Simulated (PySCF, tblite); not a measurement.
**C7H8GeO: geometry, infrared bands and NMR shifts**

What infrared bands and NMR shifts should C7H8GeO (`C=C1C(=C)C(C=O)=[C]1[GeH3]`) show?

Programs: tblite 0.8.0 and PySCF 2.14.0, with density-fitted response routines of our own. Each step states its level of theory. These are calculated values for one molecule in the gas phase, unless marked as measured. Atoms are numbered from 0 throughout.

## 1. The molecule as given

17 atoms, charge 0, multiplicity 1; geometry from: force field or distance geometry start.

Bonds of the start (Å): C0–C1 1.34, C1–C2 1.42, C2–C3 1.34, C2–C4 1.46, C4–C5 1.47, C5–O6 1.25, C4–C7 1.35, C7–Ge8 1.91, C7–C1 1.47, C0–H9 1.09, C0–H10 1.07, C3–H11 1.09, C3–H12 1.08, C5–H13 1.09, Ge8–H14 1.54, Ge8–H15 1.55, Ge8–H16 1.55.

## 2. Optimising the geometry with GFN2-xTB

The job: settings as JSON, then the geometry in Å.

```
{"job": {"kind": "relax", "xc": "GFN2-xTB", "basis": "xTB"}, "charge": 0, "multiplicity": 1}
C      0.223100    -2.378100     0.346700
C     -0.087300    -1.097400     0.112300
C     -1.265800    -0.355700    -0.146200
C     -2.564700    -0.626100    -0.304000
C     -0.453100     0.855700    -0.179200
C     -0.733900     2.278800    -0.390800
O     -1.906500     2.678300    -0.588000
C      0.675200     0.152800     0.044200
Ge     2.522000     0.603900     0.270600
H     -0.570800    -3.124900     0.355700
H      1.236600    -2.671500     0.527100
H     -2.913900    -1.658200    -0.209200
H     -3.279400     0.157400    -0.489500
H      0.086000     2.994700    -0.371500
H      3.396400    -0.578300    -0.172500
H      2.844100     1.852600    -0.581600
H      2.785100     0.927900     1.765900
```

The run is started by

```sh
$ OMP_NUM_THREADS=1 python probes_run.py task.json out
```

This one command runs all jobs of the session in turn.

Log:

```text
step      E/eV     max force
  0    -677.72268    3.467
  1    -677.81624    3.435
  2    -677.98346    0.497
  3    -678.00217    0.380
  4    -678.02413    0.251
  5    -678.02894    0.295
  6    -678.03452    0.218
  7    -678.03913    0.181
  8    -678.04182    0.145
  9    -678.04412    0.189
 10    -678.04644    0.170
 11    -678.04864    0.127
 12    -678.05037    0.108
 13    -678.05158    0.108
 14    -678.05258    0.083
 15    -678.05344    0.086
 16    -678.05427    0.069
 17    -678.05498    0.065
 18    -678.05548    0.055
 19    -678.05587    0.062
 20    -678.05638    0.078
 21    -678.05716    0.077
 22    -678.05811    0.084
 23    -678.05897    0.085
 24    -678.05952    0.065
 25    -678.05984    0.037
 26    -678.06003    0.034
 27    -678.06017    0.029
 28    -678.06030    0.027
 29    -678.06043    0.034
 30    -678.06055    0.031
 31    -678.06063    0.020
 32    -678.06067    0.015
 33    -678.06070    0.014
 34    -678.06073    0.013
 35    -678.06075    0.009
```

Step by step: (not every step is listed)

| step | energy from step 0 (eV) | largest force (eV/Å) |
| --- | --- | --- |
| 0 | 0.0000 | 3.4667 |
| 1 | -0.0936 | 3.4354 |
| 2 | -0.2608 | 0.4968 |
| 3 | -0.2795 | 0.3801 |
| 4 | -0.3015 | 0.2511 |
| 5 | -0.3063 | 0.2952 |
| 6 | -0.3118 | 0.2183 |
| 7 | -0.3165 | 0.1806 |
| 8 | -0.3191 | 0.1450 |
| 10 | -0.3238 | 0.1702 |
| 12 | -0.3277 | 0.1076 |
| 14 | -0.3299 | 0.0827 |
| 16 | -0.3316 | 0.0690 |
| 18 | -0.3328 | 0.0548 |
| 20 | -0.3337 | 0.0779 |
| 22 | -0.3354 | 0.0844 |
| 24 | -0.3368 | 0.0651 |
| 26 | -0.3374 | 0.0336 |
| 28 | -0.3376 | 0.0273 |
| 30 | -0.3379 | 0.0313 |
| 31 | -0.3379 | 0.0195 |
| 32 | -0.3380 | 0.0146 |
| 33 | -0.3380 | 0.0143 |
| 34 | -0.3381 | 0.0128 |
| 35 | -0.3381 | 0.0091 |

Close pairs (by a distance rule), those that changed most:

| bond | before (Å) | after (Å) | change (Å) |
| --- | --- | --- | --- |
| C1–C2 | 1.416 | 1.491 | +0.074 |
| Ge8–H16 | 1.552 | 1.493 | -0.060 |
| Ge8–H15 | 1.546 | 1.489 | -0.057 |
| C5–O6 | 1.254 | 1.206 | -0.048 |
| Ge8–H14 | 1.536 | 1.491 | -0.045 |
| C5–H13 | 1.089 | 1.115 | +0.027 |
| C4–C7 | 1.348 | 1.375 | +0.027 |
| C4–C5 | 1.466 | 1.443 | -0.023 |

The next job starts from the end point, and lists it.

## 3. Vibrational analysis with GFN2-xTB

The job: settings as JSON, then the geometry in Å.

```
{"job": {"kind": "ir", "xc": "GFN2-xTB", "basis": "xTB"}, "charge": 0, "multiplicity": 1}
C      0.260854    -2.372839     0.349214
C     -0.085391    -1.114175     0.129573
C     -1.340623    -0.360337    -0.150140
C     -2.623134    -0.641122    -0.298785
C     -0.507421     0.861279    -0.188512
C     -0.748733     2.268239    -0.397806
O     -1.816134     2.793914    -0.597062
C      0.649480     0.163686     0.065287
Ge     2.509914     0.634879     0.271474
H     -0.464089    -3.168787     0.350422
H      1.288740    -2.640862     0.536270
H     -2.994361    -1.649183    -0.221530
H     -3.337361     0.137992    -0.503494
H      0.193244     2.863815    -0.353394
H      3.352826    -0.516150    -0.162529
H      2.853239     1.830841    -0.545849
H      2.801954     0.920839     1.706952
```

Log:

```text
mode    cm-1     km/mol
  1      -7.2      0.40
  2      60.5      0.47
  3      96.4      3.03
  4      98.0      2.52
  5     139.0      3.07
  6     182.9      8.78
  7     219.3      0.86
  8     286.4      1.65
  9     330.9      7.38
 10     351.8      0.47
 11     400.5      3.86
 12     476.0     34.77
 13     520.2     92.93
 14     571.2     43.69
 15     688.9     18.91
 16     697.0      0.09
 17     719.1     17.73
 18     728.3      0.36
 19     766.8    466.94
 20     826.9      6.91
 21     836.2     82.76
 22     849.0     70.24
 23     858.0     35.06
 24     883.5     32.13
 25     896.0     27.66
 26     907.5      1.67
 27     996.1      3.22
 28    1072.9     14.77
 29    1167.1      5.82
 30    1282.5     44.73
 31    1354.4      5.74
 32    1378.2      3.76
 33    1398.8      0.97
 34    1538.6     72.33
 35    1706.4    186.44
 36    1733.8    297.89
 37    1789.3     22.02
 38    2021.2    142.92
 39    2092.0    385.95
 40    2111.2    348.80
 41    2675.7    152.88
 42    3085.1      9.93
 43    3102.3      7.46
 44    3125.5     15.44
 45    3134.9     12.53
```

The strongest bands and the atoms that carry them (share of the mass-weighted mode):

| cm⁻¹ | km/mol | atoms |
| --- | --- | --- |
| 520 | 92.9 | H16 38 %, H14 18 %, H15 15 % |
| 767 | 466.9 | H16 32 %, H14 31 %, H15 31 % |
| 1706 | 186.4 | C1 23 %, C5 22 %, O6 16 %, C0 14 % |
| 1734 | 297.9 | C5 37 %, O6 22 %, C2 14 % |
| 2021 | 142.9 | H16 44 %, H14 31 %, H15 24 % |
| 2092 | 385.9 | H16 51 %, H14 41 % |
| 2111 | 348.8 | H15 69 %, H14 26 % |
| 2676 | 152.9 | H13 94 % |

## 4. Nuclear shieldings: PBE0/pcSseg-1

Same as in step 3 but for these lines:

```diff
@@ -1,2 +1,2 @@
-{"job": {"kind": "ir", "xc": "GFN2-xTB", "basis": "xTB"}, "charge": 0, "multiplicity": 1}
+{"job": {"kind": "nmr", "xc": "PBE0", "basis": "pcSseg-1"}, "charge": 0, "multiplicity": 1}
 C      0.260854    -2.372839     0.349214
```

Method: GIAO PBE0/pcSseg-1 NMR shielding, non-relativistic, gas phase.

Log:

```text
coarse grid: 68632 points
cycle   1  E = -2422.5701737089  dE =  9.156e-01  |g| = 1.146e+00  |ddm| = 4.597e+00
cycle   2  E = -2422.0311020482  dE =  5.391e-01  |g| = 1.938e+00  |ddm| = 3.625e+00
cycle   3  E = -2422.6946733115  dE = -6.636e-01  |g| = 4.787e-01  |ddm| = 3.194e+00
cycle   4  E = -2422.7382111723  dE = -4.354e-02  |g| = 1.115e-01  |ddm| = 5.493e-01
cycle   5  E = -2422.7393588024  dE = -1.148e-03  |g| = 7.014e-02  |ddm| = 1.495e-01
cycle   6  E = -2422.7405382398  dE = -1.179e-03  |g| = 1.343e-02  |ddm| = 6.651e-02
cycle   7  E = -2422.7405810697  dE = -4.283e-05  |g| = 2.979e-03  |ddm| = 1.698e-02
cycle   8  E = -2422.7405828719  dE = -1.802e-06  |g| = 1.155e-03  |ddm| = 5.095e-03
final grid: 145680 points
cycle   9  E = -2422.7405817460  dE =  9.286e-07  |g| = 2.333e-03  |ddm| = 4.625e-03
cycle  10  E = -2422.7405769292  dE =  4.817e-06  |g| = 5.113e-03  |ddm| = 7.457e-03
cycle  11  E = -2422.7405830171  dE = -6.088e-06  |g| = 3.651e-04  |ddm| = 5.192e-03
cycle  12  E = -2422.7405830470  dE = -2.985e-08  |g| = 6.030e-05  |ddm| = 4.091e-04
cycle  13  E = -2422.7405830479  dE = -9.559e-10  |g| = 1.060e-05  |ddm| = 6.515e-05
converged SCF energy = -2422.7405830479

GIAO shielding tensors (ppm)
atom      isotropic    diamagn.    paramagn.     s11        s22        s33       span
  0 C       74.041     256.193    -182.152    -20.981     68.438    174.667    195.648
  1 C       28.093     260.290    -232.197    -76.985     24.758    136.505    213.490
  2 C       36.803     255.622    -218.818    -66.254     49.985    126.679    192.933
  3 C       80.856     257.338    -176.482     -4.616     71.669    175.514    180.130
  4 C       19.850     262.331    -242.481    -87.622     14.933    132.239    219.861
  5 C       -2.920     245.263    -248.183    -94.080     -7.707     93.026    187.105
  6 O     -374.646     398.434    -773.080  -1092.008   -419.710    387.782   1479.791
  7 C       11.348     259.531    -248.183   -110.108     -6.629    150.781    260.889
  8 Ge    1632.879    2755.397   -1122.518   1602.442   1615.170   1681.024     78.582
  9 H       26.038      30.517      -4.480     24.457     24.674     28.981      4.524
 10 H       25.979      31.913      -5.935     23.981     24.251     29.704      5.724
 11 H       26.422      30.939      -4.517     24.817     24.923     29.527      4.710
 12 H       26.023      30.870      -4.847     23.347     25.244     29.478      6.131
 13 H       21.338      29.253      -7.914     18.494     21.233     24.289      5.795
 14 H       27.768      29.140      -1.371     20.909     23.327     39.070     18.161
 15 H       27.548      28.839      -1.291     20.721     22.782     39.140     18.419
 16 H       27.692      28.703      -1.011     21.344     22.219     39.512     18.168
```

Run time: 39 s. Hardware: 1 thread of Intel Xeon 6975P-C, shared host; peak memory 1.1 GiB.

The references, computed at this level on geometries of the same kind, shield at (ppm): ¹H TMS 31.72, ¹³C TMS 186.9, ¹⁷O H2O 336.1, ⁷³Ge GeMe4 1331. Their shielding less the atom's gives the shift. The references are single molecules in the gas phase, so shifts against H2O, NH3, PH3, H3PO4 or CFCl3 are not on the usual liquid scales and can be off by tens of ppm. Atoms listed in one row are averaged.

| atoms | environment | σ (ppm) | δ (ppm) |
| --- | --- | --- | --- |
| C5 | aldehyde carbonyl carbon | -2.9 | 189.8 |
| C7 | β carbon of a C=C–C=O unit | 11.3 | 175.6 |
| C4 | α carbon of a C=C–C=O unit | 19.9 | 167.1 |
| C1 | fully substituted alkene carbon | 28.1 | 158.8 |
| C2 | fully substituted alkene carbon | 36.8 | 150.1 |
| C0 | terminal =CH2 carbon | 74.0 | 112.9 |
| C3 | terminal =CH2 carbon | 80.9 | 106.1 |
| H13 | hydrogen on an aldehyde carbonyl carbon | 21.34 | 10.38 |
| H10 | hydrogen on a terminal =CH2 carbon | 25.98 | 5.74 |
| H12 | hydrogen on a terminal =CH2 carbon | 26.02 | 5.69 |
| H9 | hydrogen on a terminal =CH2 carbon | 26.04 | 5.68 |
| H11 | hydrogen on a terminal =CH2 carbon | 26.42 | 5.29 |
| H14, H15, H16 | hydrogen on a germanium bonded to C | 27.67 | 4.05 |
| O6 | aldehyde oxygen | -374.6 | 710.7 |
| Ge8 | germanium bonded to C, 3 H | 1633 | -302 |

Charges from the same density, by scheme (e):

| atoms | Mulliken | IAO | Hirshfeld | ESP fit |
| --- | --- | --- | --- | --- |
| C0 | 0.00 | -0.32 | -0.09 | -0.53 |
| C1 | -0.29 | 0.02 | -0.01 | 0.22 |
| C2 | -0.18 | 0.01 | -0.01 | 0.00 |
| C3 | 0.02 | -0.32 | -0.09 | -0.47 |
| C4 | -0.22 | -0.04 | -0.01 | 0.02 |
| C5 | 0.32 | 0.24 | 0.11 | 0.42 |
| O6 | -0.35 | -0.39 | -0.22 | -0.43 |
| C7 | -0.24 | -0.20 | -0.06 | -0.21 |
| Ge8 | 0.38 | 0.48 | 0.31 | 0.27 |

Mayer bond orders: C0–C1 1.99, C1–C2 0.96, C2–C3 2.04, C2–C4 0.99, C4–C5 1.08, C5–O6 1.97, C4–C7 1.49, C7–Ge8 0.82, C7–C1 1.02.

Ring of atoms C1, C2, C4, C7: NICS(0) 5.9, NICS(1) -3.0, NICS(1)zz 3.1 ppm (means of both faces).

## 5. What came out

| quantity | value |
| --- | --- |
| strongest single infrared mode (GFN2-xTB) | 767 cm⁻¹, 467 km/mol |
| zero-point energy (GFN2-xTB) | 71.7 kcal/mol |
| ¹³C shifts against TMS (PBE0/pcSseg-1) | 189.8, 175.6, 167.1, 158.8, 150.1, 112.9, 106.1 ppm |
| ¹H shifts against TMS (PBE0/pcSseg-1, means over atoms taken as alike) | 10.38, 5.74, 5.69, 5.68, 5.29, 4.05 ppm |
| ¹⁷O shifts against H2O (PBE0/pcSseg-1) | 710.7 ppm |
| ⁷³Ge shifts against GeMe4 (PBE0/pcSseg-1) | -302 ppm |

Relaxing lowered the energy by 0.338 eV in 35 steps; the close pair that moved most is C1–C2, from 1.416 to 1.491 Å. The lowest mode is slightly imaginary (7i cm⁻¹), a soft motion within the noise of the Hessian, so the minimum is not strictly shown. The strongest single mode, at 767 cm⁻¹, has its largest shares on H16, H14 and H15 (the list is cut at 3 atoms). Unscaled tight-binding wavenumbers are off by several per cent, some by more. Its intensities can rank the bands wrongly. The most deshielded hydrogen is H13 (hydrogen on an aldehyde carbonyl carbon), at 10.38 ppm: the formyl region, downfield of aromatic protons. At PBE0/pcSseg-1: Shielding is most anisotropic at O6 (span 1480 ppm, paramagnetic term -773 ppm). Spin-orbit coupling is left out, which matters for shieldings and couplings at and beside the heavy atoms.
